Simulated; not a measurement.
# CsSnBr3: the cost of one run

Method: DFT LDA, scalar-relativistic, plane waves, PAW.

1 further run of the same task is left out (set aside as unsound or not needed).

**1. Starting point**

Symmetry: Pm-3m, No. 221, cubic system. Conventional cell: a = 5.665 Å, b = 5.665 Å, c = 5.665 Å, α = 90.00°, β = 90.00°, γ = 90.00°. Around Cs (site symmetry m-3m) lie 12 Br at 4.01 Å. Around Sn (site symmetry m-3m) lie 6 Br at 2.83 Å. Around Br (site symmetry 4/mmm) lie 2 Sn at 2.83 Å and 4 Cs at 4.01 Å.

Coordinates:

```
Cs Sn Br
1.0
     5.66538    0.00000    0.00000
     0.00000    5.66538    0.00000
     0.00000    0.00000    5.66538
Cs Sn Br
1 1 3
Direct
  0.00000 0.00000 0.00000
  0.50000 0.50000 0.50000
  0.50000 0.00000 0.50000
  0.50000 0.50000 0.00000
  0.00000 0.50000 0.50000
```

It goes back to an entry of the Materials Project.

It is the result of an earlier relaxation at this level (volume 36.37 Å³/atom; gap on the mesh: none (metal)).

**2. The scan**

The energy is mapped over volume and the cell's shape.

The axes are (1) volume per atom: 5 values from 32.00 to 40.73 Å³; (2) c/a of the conventional cell: 5 values from 0.923 to 1.083.

Nothing else is relaxed (symmetry fixes all fractional coordinates). Energies count from the relaxed crystal. Points are written as (first, second).

**3. Point (40.73 Å³, 0.923)**

File input.yaml:

```yaml
crystal:
  lattice:
    - [6.0427507295, 0.0, 0.0]
    - [0.0, 6.0427507295, 0.0]
    - [0.0, 0.0, 5.5774589234]
  atoms:
    - { symbol: Cs, position: [0.0, 0.0, 0.0] }
    - { symbol: Sn, position: [0.5, 0.5, 0.5] }
    - { symbol: Br, position: [0.5, 0.0, 0.5] }
    - { symbol: Br, position: [0.5, 0.5, 0.0] }
    - { symbol: Br, position: [0.0, 0.5, 0.5] }
basis:
  ecutwfc: 420
kpoints:
  mp_grid: { grid: [8, 8, 8] }
hamiltonian:
  xc: lda
  pseudopotentials: { kind: paw }
scf:
  occupations: { method: gaussian, width: 0.15 }
output:
  forces: true
  stress: true
  eigenvalues: true
```

Command:

```console
> dft run input.yaml --threads 1 --pin off --max-ram 2048MiB --backend cpu --events-out ev --progress --plain --runs-dir out
```

What time and memory should one allow on 1 thread of Arm Neoverse N1, shared host?

About 48 s, with a peak of 0.59 GiB.
